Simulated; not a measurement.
# OsW2: a trial structure relaxed, part 2 of 2

Where does OsW2 go from the start given, cubic Laves (C15) type (Fd-3m, No. 227)?

DFT PBE, scalar-relativistic, plane waves, PAW. The steps go on from the part before.

**4. Relaxing cell and atoms**

input.yaml reads:

```yaml
crystal:
  lattice:
    - [0.0, 3.643687717, 3.643687717]
    - [3.643687717, 0.0, 3.643687717]
    - [3.643687717, 3.643687717, 0.0]
  atoms:
    - { symbol: Os, position: [0.5, 0.5, 0.5] }
    - { symbol: Os, position: [0.75, 0.75, 0.75] }
    - { symbol: W, position: [0.125, 0.125, 0.125] }
    - { symbol: W, position: [0.625, 0.125, 0.125] }
    - { symbol: W, position: [0.125, 0.125, 0.625] }
    - { symbol: W, position: [0.125, 0.625, 0.125] }
basis:
  ecutwfc: 420
kpoints:
  mp_grid: { grid: [10, 10, 10] }
hamiltonian:
  xc: pbe
scf:
  occupations: { method: gaussian, width: 0.1 }
output:
  forces: true
  stress: true
  eigenvalues: true
relax:
  adjacent_minimum: "off"
  f_tol: 0.01
  max_steps: 80
  cell: { stress_tol: 0.05 }
```

Launch:

```bash
> dft run input.yaml --threads 1 --pin off --max-ram 2560MiB --backend cpu --events-out ev --progress --plain --runs-dir out
```

What it wrote:

```text
Warning: RAYON_NUM_THREADS=1 ignored (pool sized by the plan → 1); use --threads N
Engine: dft, x86_64-unknown-linux-gnu
Pseudopotentials: kind: paw
Pseudopotential: Os, paw, valence charge 16, recommended cutoff 420 eV (normal), Os.paw
Pseudopotential: W, paw, valence charge 14, recommended cutoff 420 eV (normal), W.paw
Functional definition: PBE
  parameter kappa = 0.804
  parameter beta = 0.06672455060314922
  exchange = pbe_x(kappa = kappa, mu = beta*pi^2/3)
  correlation = pbe_c(beta = beta)
Crystal: 6 atoms, lattice volume = 96.751 Å³
Basis set: ecut = 420 eV, 1917 PW (Γ), exchange–correlation on 72×72×72 points (8 copies of the dense FFT grid, shifted against one another)
Bands: 53, of which v1, the nominal top of the filled ones, is band 44 counted from 1 (43 counted from 0)
Symmetry: 48 space group operations
Space group: Fd-3m (ITA 227), of the structure as read, at distance tolerance 4.6e-5 Å
k-points: 47 of 1000
Non-local potential: Os, projectors of the file, l = 0: 3, l = 1: 2, l = 2: 2, l = 3: 1
Non-local potential: W, projectors of the file, l = 0: 3, l = 1: 2, l = 2: 2, l = 3: 1
PAW form: soft (Blöchl's): semilocal exchange-correlation on the pseudo side does not see the compensation charge
PAW one-centre angular grid: Os, 590 points (default); XC on 64 Gauss nodes
PAW one-centre angular grid: W, 590 points (default); XC on 64 Gauss nodes
Initial density: superposition of atomic densities (neutral atoms: chi_scale 0, normalization atom), corrected by the library's trained network
Initial wavefunctions: pseudopotential atomic-orbital guess
Functional: x = pbe(κ = 0.804, μ = 0.2195149727645171), c = pbe(β = 0.06672455060314922)
SCF iter   1: F=—  HF=-64305.313555 eV  |F-HF|=—  |Δ(HF+E_count)|=         —  Δρ=9.64e-3  dr2=5.19e-2  ethr=1.77e-3  ⟨swp⟩=5.0  Hψ=8183  notcnv=0
preconditioner: auto → Kerker (q_TF=auto, 2.686 Å⁻¹)  [metal: Δε(μ)=0.068 eV  Ē_g=5.137 eV  σ=0.100 eV  W_gap=0.35  n_scr=26 (ndim 8)  ℏωp=23.9 eV  f_vac=0.000  D(μ)=3.50/eV (n_scr^D=26)]
SCF iter   2: F=—  HF=-64305.308769 eV  |F-HF|=—  |Δ(HF+E_count)|=   4.79e-3  Δρ=5.51e-3  dr2=1.99e-2  ethr=5.89e-5  ⟨swp⟩=1.7  Hψ=2977  notcnv=0  defer=1
SCF iter   3: F=—  HF=-64305.305534 eV  |F-HF|=—  |Δ(HF+E_count)|=   3.23e-3  Δρ=5.71e-4  dr2=1.57e-4  ethr=2.26e-5  ⟨swp⟩=2.2  Hψ=2854  notcnv=0  defer=1
SCF iter   4: F=—  HF=-64305.305532 eV  |F-HF|=—  |Δ(HF+E_count)|=   2.41e-6  Δρ=1.28e-4  dr2=2.43e-5  ethr=1.78e-7  ⟨swp⟩=2.0  Hψ=3289  notcnv=0  defer=1
SCF iter   5: F=—  HF=-64305.305532 eV  |F-HF|=—  |Δ(HF+E_count)|=   4.85e-7  Δρ=2.47e-5  dr2=5.68e-7  ethr=2.77e-8  ⟨swp⟩=1.5  Hψ=2447  notcnv=0  defer=1
SCF iter   6: F=-64305.305533 eV  HF=-64305.305533 eV  |F-HF|=2.79e-9  |Δ(HF+E_count)|=   4.88e-8  Δρ=4.54e-6  dr2=1.52e-8  ethr=1.14e-10  ⟨swp⟩=9.6  Hψ=9823  notcnv=0
SCF 1 converged in 6 iterations: F = -64305.305533 eV  dr2 = 1.52e-8
relax step   1: F+E_penalty+E_count = -64305.30553251 eV  Δ(F+E_penalty+E_count) = +0.000e0 eV  max|allowed force component| = 6.445e-19 eV/Å  Δτ_max = 0.0000 Å  P = +0.131 GPa  Ω = 96.751 Å³  (6 SCF iters, dr2 threshold 1.00e-7 eV, accepted)
Crystal: 6 atoms, lattice volume = 96.884 Å³
Initial density: handed on by an earlier stage of this run
Initial wavefunctions: those handed on with the density
iter 1 solved again at ethr=1.40e-7 eV; its pass at ethr=3.10e-3 eV (dr2=1.23e-4 eV) is discarded
SCF iter   1: F=—  HF=-64305.305431 eV  |F-HF|=—  |Δ(HF+E_count)|=         —  Δρ=2.04e-4  dr2=1.15e-4  ethr=1.40e-7  ⟨swp⟩=2.7  Hψ=9956  notcnv=0
preconditioner: auto → Kerker (q_TF=auto, 2.685 Å⁻¹)  [metal: Δε(μ)=0.027 eV  Ē_g=5.127 eV  σ=0.100 eV  W_gap=0.15  n_scr=26 (ndim 8)  ℏωp=23.9 eV  f_vac=0.000  D(μ)=3.49/eV (n_scr^D=26)]
SCF iter   2: F=—  HF=-64305.305430 eV  |F-HF|=—  |Δ(HF+E_count)|=   4.88e-7  Δρ=1.01e-4  dr2=2.99e-5  ethr=1.31e-7  ⟨swp⟩=1.0  Hψ=2491  notcnv=0
SCF iter   3: F=—  HF=-64305.305419 eV  |F-HF|=—  |Δ(HF+E_count)|=   1.19e-5  Δρ=1.19e-5  dr2=3.31e-7  ethr=3.40e-8  ⟨swp⟩=1.5  Hψ=2538  notcnv=0
iter 4 did not close the SCF: its close was put off for the readings that it lacked (scf_convergence_deferred on its scf_iter line)
SCF iter   4: F=-64305.305418 eV  HF=-64305.305418 eV  |F-HF|=1.09e-9  |Δ(HF+E_count)|=   7.02e-8  Δρ=1.96e-6  dr2=2.87e-9  ethr=3.76e-10  ⟨swp⟩=2.0  Hψ=3414  notcnv=0
iter 5 did not close the SCF: its close was put off for the readings that it lacked (scf_convergence_deferred on its scf_iter line)
SCF iter   5: F=-64305.305418 eV  HF=-64305.305418 eV  |F-HF|=6.55e-11  |Δ(HF+E_count)|=  7.42e-10  Δρ=3.83e-7  dr2=1.31e-10  ethr=3.26e-12  ⟨swp⟩=2.0  Hψ=3376  notcnv=0
SCF iter   6: F=-64305.305418 eV  HF=-64305.305418 eV  |F-HF|=7.28e-12  |Δ(HF+E_count)|=  2.18e-11  Δρ=7.02e-8  dr2=2.83e-12  ethr=1.00e-12  ⟨swp⟩=1.7  Hψ=5220  notcnv=0
SCF 2 converged in 6 iterations: F = -64305.305418 eV  dr2 = 2.83e-12
relax step   2: F+E_penalty+E_count = -64305.30541847 eV  Δ(F+E_penalty+E_count) = +1.140e-4 eV  max|allowed force component| = 2.554e-18 eV/Å  Δτ_max = 0.0000 Å  P = -0.254 GPa  Ω = 96.884 Å³  energy of the carried Pulay correction = -6.284e-5 eV  (6 SCF iters, dr2 threshold 4.27e-8 eV, rejected (line search))
Crystal: 6 atoms, lattice volume = 96.796 Å³
iter 1 solved again at ethr=6.18e-8 eV; its pass at ethr=3.10e-3 eV (dr2=5.44e-5 eV) is discarded
SCF iter   1: F=—  HF=-64305.305538 eV  |F-HF|=—  |Δ(HF+E_count)|=         —  Δρ=1.35e-4  dr2=5.07e-5  ethr=6.18e-8  ⟨swp⟩=3.0  Hψ=10084  notcnv=0
preconditioner: auto → Kerker (q_TF=auto, 2.685 Å⁻¹)  [metal: Δε(μ)=0.027 eV  Ē_g=5.132 eV  σ=0.100 eV  W_gap=0.15  n_scr=26 (ndim 8)  ℏωp=23.9 eV  f_vac=0.000  D(μ)=3.47/eV (n_scr^D=26)]
SCF iter   2: F=—  HF=-64305.305546 eV  |F-HF|=—  |Δ(HF+E_count)|=   8.40e-6  Δρ=6.68e-5  dr2=1.32e-5  ethr=5.76e-8  ⟨swp⟩=1.0  Hψ=2491  notcnv=0
SCF iter   3: F=—  HF=-64305.305531 eV  |F-HF|=—  |Δ(HF+E_count)|=   1.57e-5  Δρ=7.86e-6  dr2=1.48e-7  ethr=1.50e-8  ⟨swp⟩=1.6  Hψ=2539  notcnv=0
SCF iter   4: F=—  HF=-64305.305530 eV  |F-HF|=—  |Δ(HF+E_count)|=   1.04e-6  Δρ=1.33e-6  dr2=1.39e-9  ethr=1.68e-10  ⟨swp⟩=2.0  Hψ=3415  notcnv=0
iter 5 did not close the SCF: its close was put off for the readings that it lacked (scf_convergence_deferred on its scf_iter line)
SCF iter   5: F=-64305.305530 eV  HF=-64305.305530 eV  |F-HF|=3.64e-11  |Δ(HF+E_count)|=  3.20e-10  Δρ=2.55e-7  dr2=5.67e-11  ethr=1.58e-12  ⟨swp⟩=2.0  Hψ=3314  notcnv=0
SCF iter   6: F=-64305.305530 eV  HF=-64305.305530 eV  |F-HF|=5.09e-11  |Δ(HF+E_count)|=  1.46e-11  Δρ=4.77e-8  dr2=1.42e-12  ethr=1.00e-12  ⟨swp⟩=3.1  Hψ=8180  notcnv=0
SCF 3 converged in 6 iterations: F = -64305.305530 eV  dr2 = 1.42e-12
relax step   3: F+E_penalty+E_count = -64305.30552957 eV  Δ(F+E_penalty+E_count) = +2.936e-6 eV  max|allowed force component| = 1.681e-18 eV/Å  Δτ_max = 0.0000 Å  P = -0.000 GPa  Ω = 96.796 Å³  energy of the carried Pulay correction = -2.135e-5 eV  (6 SCF iters, accepted)
Initial wavefunctions: pseudopotential atomic-orbital guess (no wavefunctions were taken with the density)
iter 1 solved again at ethr=1.74e-7 eV; its pass at ethr=3.10e-3 eV (dr2=1.53e-4 eV) is discarded
SCF iter   1: F=—  HF=-64305.305530 eV  |F-HF|=—  |Δ(HF+E_count)|=         —  Δρ=7.87e-7  dr2=2.30e-10  ethr=1.74e-7  ⟨swp⟩=3.6  Hψ=13675  notcnv=0
eigensolver tolerance schedule: the retry pair's looser diagonalisation over-reported the residual by 665646.91 of it (diagonalisation noise at an unbounded share of the residual, at the tolerance the schedule requests for it); recorded, not acted on — ethr = c·dr2/N_el stays at c = 1.0e-1
preconditioner: auto → Kerker (q_TF=auto, 2.685 Å⁻¹)  [metal: Δε(μ)=0.028 eV  Ē_g=5.132 eV  σ=0.100 eV  W_gap=0.16  n_scr=26 (ndim 8)  ℏωp=23.9 eV  f_vac=0.000  D(μ)=3.47/eV (n_scr^D=26)]
SCF iter   2: F=—  HF=-64305.305530 eV  |F-HF|=—  |Δ(HF+E_count)|=   5.09e-7  Δρ=3.51e-7  dr2=3.95e-11  ethr=1.00e-12  ⟨swp⟩=4.7  Hψ=7412  notcnv=0
iter 3 did not close the SCF: its close was put off for the readings that it lacked (scf_convergence_deferred on its scf_iter line)
SCF iter   3: F=-64305.305530 eV  HF=-64305.305530 eV  |F-HF|=7.28e-12  |Δ(HF+E_count)|=  7.28e-12  Δρ=2.38e-7  dr2=1.83e-11  ethr=1.00e-12  ⟨swp⟩=1.0  Hψ=2491  notcnv=0
iter 4 did not close the SCF: its close was put off for the readings that it lacked (scf_convergence_deferred on its scf_iter line)
SCF iter   4: F=-64305.305530 eV  HF=-64305.305530 eV  |F-HF|=7.28e-12  |Δ(HF+E_count)|=  2.18e-11  Δρ=8.12e-8  dr2=2.47e-12  ethr=1.00e-12  ⟨swp⟩=1.0  Hψ=2491  notcnv=0
iter 5 did not close the SCF: its close was put off for the readings that it lacked (scf_convergence_deferred on its scf_iter line)
SCF iter   5: F=-64305.305530 eV  HF=-64305.305530 eV  |F-HF|=7.28e-12  |Δ(HF+E_count)|=  7.28e-12  Δρ=4.76e-8  dr2=8.94e-13  ethr=1.00e-12  ⟨swp⟩=1.0  Hψ=2491  notcnv=0
iter 6 did not close the SCF: its close was put off for the readings that it lacked (scf_convergence_deferred on its scf_iter line)
SCF iter   6: F=-64305.305530 eV  HF=-64305.305530 eV  |F-HF|=2.18e-11  |Δ(HF+E_count)|=  2.91e-11  Δρ=3.19e-8  dr2=3.79e-13  ethr=1.00e-12  ⟨swp⟩=1.0  Hψ=2491  notcnv=0
SCF iter   7: F=-64305.305530 eV  HF=-64305.305530 eV  |F-HF|=1.46e-11  |Δ(HF+E_count)|=  1.46e-11  Δρ=1.88e-8  dr2=1.29e-13  ethr=1.00e-12  ⟨swp⟩=1.2  Hψ=5196  notcnv=0
SCF 4 converged in 7 iterations: F = -64305.305530 eV  dr2 = 1.29e-13
relax step   4: F+E_penalty+E_count = -64305.30552957 eV  Δ(F+E_penalty+E_count) = -7.276e-12 eV  max|allowed force component| = 1.735e-18 eV/Å  Δτ_max = 0.0000 Å  P = +0.000 GPa  Ω = 96.796 Å³  stress off target by 1.51e-5 GPa  SCF on the basis re-selected at this cell (its energy is not comparable with the rows above)  (7 SCF iters)
basis re-selected at this cell: Δ(F+E_penalty+E_count) = -7.276e-12 eV, ΔP = +0.000 GPa vs the last step (what re-selecting the basis moved, of the pressure what is left beyond the Pulay correction that the steps carried, after the strain that the cell walked since its last selection, with what the two solves' SCF thresholds leave and, on support functions, any second-order correction that the steps lacked; it is no measure of the basis error at this ecutwfc). This SCF's stress stands 1.51e-5 GPa from its target on what of the cell is left free (relax.cell.stress_tol is 5.00e-2 GPa) and its largest allowed force component is 1.73e-18 eV/Å (relax.f_tol is 1.00e-2 eV/Å): within both
SCF converged after 7 iterations
Free energy (F): -64305.305530 eV
Harris-Foulkes:  -64305.305530 eV  (|F-HF|=1.46e-11)
Internal energy: -64305.288155 eV  (E = F + TS)
E sigma→0 (E₀):  -64305.296842 eV
Entropy (-TS):   -0.017375 eV (-2.896 meV/atom)
Fermi energy:    21.857506 eV
--- Per-component energies (eV) ---
  E_band       = -598.047239
  E_kinetic    = 2926.300054
  E_local      = -4469.903835  (includes V_loc(G=0)·N_el)
  E_nonlocal   = -0.134217
  E_hartree    = 1692.767351
  E_xc         = -1599.456741
  E_vxc        = -1520.881260  (∫ρ·V_xc dr)
  E_paw        = -52273.929125  (= ΣΔE_a)
  E_vpaw       = -918.962338  (= ΣTr[D̂ρ^β])
  E_aug_tail   = -0.000362  (compensation charges beyond the density's cutoff)
  E_ewald      = -10580.931280
  E_smearing   = -0.017375  (= −TS)
  E_closure    = 0.000000  (closes the sum)
  Σ components = -64305.305530   (vs F -64305.305530, Δ=0.00e0)
--- Forces (eV/Å), atoms counted from 1 ---
  atom   1  Os     0.00000000     0.00000000    -0.00000000
  atom   2  Os    -0.00000000    -0.00000000     0.00000000
  atom   3  W      0.00000000     0.00000000    -0.00000000
  atom   4  W     -0.00000000     0.00000000    -0.00000000
  atom   5  W     -0.00000000     0.00000000    -0.00000000
  atom   6  W     -0.00000000     0.00000000    -0.00000000
  max |Σ_I F_I| component: 1.73e-18 eV/Å
--- Stress (GPa, compression-positive) ---
        0.000015       0.000000       0.000000
        0.000000       0.000015       0.000000
        0.000000      -0.000000       0.000015
  P = ⅓ Tr σ = 0.0000 GPa (0.000 kbar)
--- Band table (eV; the first three rows and the last of 47) ---
  k-point 0: bands = ["-64.1415", "-64.1343", "-52.0810", "-51.8292", "-51.8292", "-51.8292", "-23.5418", "-23.5418", "-23.5418", "-23.4861", "-23.4861", "-23.4861", "-17.8353", "-16.8477", "-16.8477", "-16.8477", "-16.5517", "-16.5517", "-15.7160", "-15.7160", "-15.7160", "-15.3557", "-15.3557", "-15.3557", "12.4721", "14.6455", "16.3430", "16.3430", "16.3430", "17.6357", "17.6357", "17.6357", "18.4720", "18.4720", "18.8966", "18.8966", "19.8563", "19.8563", "19.8563", "20.8219", "20.8219", "20.8219", "21.2506", "21.2506", "23.6313", "24.3263", "24.3263", "24.3263", "25.0380", "25.0380", "25.0380", "25.8859", "25.8859"]
  k-point 1: bands = ["-64.1413", "-64.1344", "-52.0765", "-51.8339", "-51.8292", "-51.8292", "-23.5426", "-23.5426", "-23.5419", "-23.4857", "-23.4854", "-23.4854", "-17.8008", "-16.8388", "-16.8318", "-16.8318", "-16.5434", "-16.5434", "-15.7362", "-15.7362", "-15.7159", "-15.4117", "-15.3634", "-15.3634", "12.6083", "14.7526", "16.4006", "16.4060", "16.4060", "17.4399", "17.6600", "17.6600", "18.5276", "18.5276", "18.9539", "18.9539", "19.7767", "19.8279", "19.8279", "20.8157", "20.8157", "20.8415", "21.2282", "21.2282", "23.6593", "24.2859", "24.2859", "24.2928", "25.0062", "25.0720", "25.0720", "25.4392", "25.4392"]
  k-point 2: bands = ["-64.1410", "-64.1348", "-52.0638", "-51.8471", "-51.8292", "-51.8292", "-23.5446", "-23.5446", "-23.5416", "-23.4853", "-23.4835", "-23.4835", "-17.7065", "-16.8068", "-16.7912", "-16.7912", "-16.5137", "-16.5137", "-15.7988", "-15.7988", "-15.7159", "-15.5710", "-15.3810", "-15.3810", "13.0001", "15.0289", "16.5648", "16.5723", "16.5723", "17.0197", "17.7493", "17.7493", "18.6726", "18.6726", "19.0560", "19.0560", "19.5182", "19.7954", "19.7954", "20.8312", "20.8312", "20.8779", "21.1427", "21.1427", "23.2657", "24.2076", "24.2329", "24.2329", "24.6848", "24.6848", "24.9525", "25.1765", "25.1765"]
  k-point 46: bands = ["-64.1379", "-64.1379", "-51.9564", "-51.9564", "-51.8292", "-51.8292", "-23.5536", "-23.5536", "-23.5140", "-23.5140", "-23.4729", "-23.4729", "-16.9723", "-16.9723", "-16.5564", "-16.5564", "-16.2573", "-16.2573", "-16.2327", "-16.2327", "-15.9139", "-15.9139", "-15.5555", "-15.5555", "16.0802", "16.0802", "16.3465", "16.3465", "17.9048", "17.9048", "18.0708", "18.0708", "18.5460", "18.5460", "18.7419", "18.7419", "19.5564", "19.5564", "19.6926", "19.6926", "20.5761", "20.5761", "21.7774", "21.7774", "22.1011", "22.1011", "22.7507", "22.7507", "23.3631", "23.3631", "24.3049", "24.3049", "25.1583"]
--- Relaxed structure (3 steps of the walk, 2 accepted, 1 SCFs on fresh bases) ---
  F+E_penalty+E_count = -64305.30552957 eV   max|allowed force component| = 1.735e-18 eV/Å   (the final SCF, on the basis selected at the relaxed cell)
  cell:  # Å, volume = 96.7957 Å³
    - [-2.229225264391821e-35, 3.644254390383016, 3.644254390383016]
    - [3.644254390383016, -1.5923037602798674e-36, 3.644254390383016]
    - [3.644254390383016, 3.644254390383016, -6.369215041119488e-36]
  atoms:
    - { symbol: Os, position: [0.5, 0.5, 0.5] }
    - { symbol: Os, position: [0.7500000000000001, 0.7500000000000001, 0.7500000000000001] }
    - { symbol: W, position: [0.125, 0.125, 0.125] }
    - { symbol: W, position: [0.6250000000000001, 0.125, 0.12499999999999994] }
    - { symbol: W, position: [0.125, 0.125, 0.6250000000000001] }
    - { symbol: W, position: [0.125, 0.6250000000000001, 0.12499999999999994] }
```

Wall time 27 s (1 thread of Intel Xeon 6975P-C (Granite Rapids), shared host); peak memory 0.53 GiB.

The steps of the relaxation:

| step | E - E(step 1) (eV/cell) | largest force component (eV/Å) | pressure (GPa) | volume (Å³) |
| --- | --- | --- | --- | --- |
| 1 | 0.0000 | 0.0000 | 0.13 | 96.75 |
| 2 | 0.0001 | 0.0000 | -0.25 | 96.88 |
| 3 | 0.0000 | 0.0000 | 0.00 | 96.80 |
| 4 | 0.0000 | 0.0000 | 0.00 | 96.80 |

Step 1 is the start. Step 4 repeats the geometry before it on a plane-wave basis chosen anew for that cell, so its energy need not be comparable with the rows above. Step 2 was tried and not accepted.

Lengths and angles in the start's conventional setting:

|  | before | after | change |
| --- | --- | --- | --- |
| a (Å) | 7.287 | 7.289 | 0.0 % |
| b (Å) | 7.287 | 7.289 | 0.0 % |
| c (Å) | 7.287 | 7.289 | 0.0 % |
| volume (Å³/atom) | 16.13 | 16.13 | 0.0 % |
| shortest distance (Å) | 2.576 | 2.577 | 0.0 % |
| space group (0.01 Å) | Fd-3m | Fd-3m | same |

The run keeps the 48 symmetry operations of the start, so it could not have lowered the symmetry.

**5. Changed: no relaxation**

Edit input.yaml of step 4 so:

```diff
@@ -2,5 +2,5 @@
   lattice:
-    - [0.0, 3.643687717, 3.643687717]
-    - [3.643687717, 0.0, 3.643687717]
-    - [3.643687717, 3.643687717, 0.0]
+    - [0.0, 3.6442543904, 3.6442543904]
+    - [3.6442543904, 0.0, 3.6442543904]
+    - [3.6442543904, 3.6442543904, 0.0]
   atoms:
@@ -22,8 +22,3 @@
   forces: true
+  eigenvalues: true
   stress: true
-  eigenvalues: true
-relax:
-  adjacent_minimum: "off"
-  f_tol: 0.01
-  max_steps: 80
-  cell: { stress_tol: 0.05 }
```

Launch:

```bash
> dft run input.yaml --threads 1 --pin off --max-ram 2560MiB --backend cpu --events-out ev --progress --plain --runs-dir out
```

What it wrote (excerpt; [...] marks lines left out):

```text
Warning: RAYON_NUM_THREADS=1 ignored (pool sized by the plan → 1); use --threads N
[...]
Pseudopotentials: kind: paw
Pseudopotential: Os, paw, valence charge 16, recommended cutoff 420 eV (normal), Os.paw
Pseudopotential: W, paw, valence charge 14, recommended cutoff 420 eV (normal), W.paw
Functional definition: PBE
[...]
Crystal: 6 atoms, lattice volume = 96.796 Å³
Basis set: ecut = 420 eV, 1917 PW (Γ), exchange–correlation on 72×72×72 points (8 copies of the dense FFT grid, shifted against one another)
Bands: 53, of which v1, the nominal top of the filled ones, is band 44 counted from 1 (43 counted from 0)
Symmetry: 48 space group operations
Space group: Fd-3m (ITA 227), of the structure as read, at distance tolerance 4.6e-5 Å
k-points: 47 of 1000
[...]
SCF iter   1: F=—  HF=-64305.313505 eV  |F-HF|=—  |Δ(HF+E_count)|=         —  Δρ=9.64e-3  dr2=5.15e-2  ethr=1.77e-3  ⟨swp⟩=5.0  Hψ=8183  notcnv=0
[...]
SCF iter   6: F=-64305.305530 eV  HF=-64305.305530 eV  |F-HF|=2.26e-9  |Δ(HF+E_count)|=   4.89e-8  Δρ=4.51e-6  dr2=1.46e-8  ethr=1.14e-10  ⟨swp⟩=9.6  Hψ=9814  notcnv=0
[...]
SCF converged after 6 iterations
Free energy (F): -64305.305530 eV
[...]
E sigma→0 (E₀):  -64305.296842 eV
Entropy (-TS):   -0.017375 eV (-2.896 meV/atom)
Fermi energy:    21.857508 eV
[...]
--- Forces (eV/Å), atoms counted from 1 ---
  atom   1  Os    -0.00000000     0.00000000     0.00000000
  atom   2  Os    -0.00000000     0.00000000    -0.00000000
  atom   3  W      0.00000000    -0.00000000    -0.00000000
  atom   4  W      0.00000000     0.00000000     0.00000000
  atom   5  W      0.00000000    -0.00000000     0.00000000
  atom   6  W      0.00000000    -0.00000000     0.00000000
[...]
--- Stress (GPa, compression-positive) ---
       -0.000123       0.000000      -0.000000
        0.000000      -0.000123       0.000000
       -0.000000       0.000000      -0.000123
  P = ⅓ Tr σ = -0.0001 GPa (-0.001 kbar)
--- Band table (eV; the first three rows and the last of 47) ---
[...]
```

Run time: 6 s. Hardware: 1 thread of Intel Xeon 6975P-C (Granite Rapids), shared host; peak memory 0.53 GiB.

| run | ending | energy change | pressure (GPa) | gap (eV) | force (eV/Å) | cycles | time |
| --- | --- | --- | --- | --- | --- | --- | --- |
| step 4 | converged | 0 | 0.0 | 0.00 | 0.00 | - | 27 s |
| variant | converged | 0.0 meV/atom | 0.0 | 0.00 | 0.00 | 6 | 6 s |

Same state: the changed incidental keys leaves the energy within 0.5 meV/atom.

**6. Results**

What follows sums up all 2 parts. Changes of volume or cell count from the first structure of part 1.

Formation energies count from the elements, computed with the same settings in runs not shown here.

| quantity | value |
| --- | --- |
| cell (conventional) | a = 7.289 Å, b = 7.289 Å, c = 7.289 Å, α = 90.00°, β = 90.00°, γ = 90.00° |
| space group | Fd-3m (No. 227) |
| volume | 16.13 Å³/atom |
| gap on the mesh | none (metal) |
| formation energy from the elements | +0.516 eV/atom |

The space group stayed Fd-3m, and from the first guess the volume went from 15.25 to 16.13 Å³/atom. The formation energy of +0.52 eV/atom is positive, so the elements lie lower than this structure; another structure of the compound can lie lower. The runs treat Os, W without spin-orbit coupling.
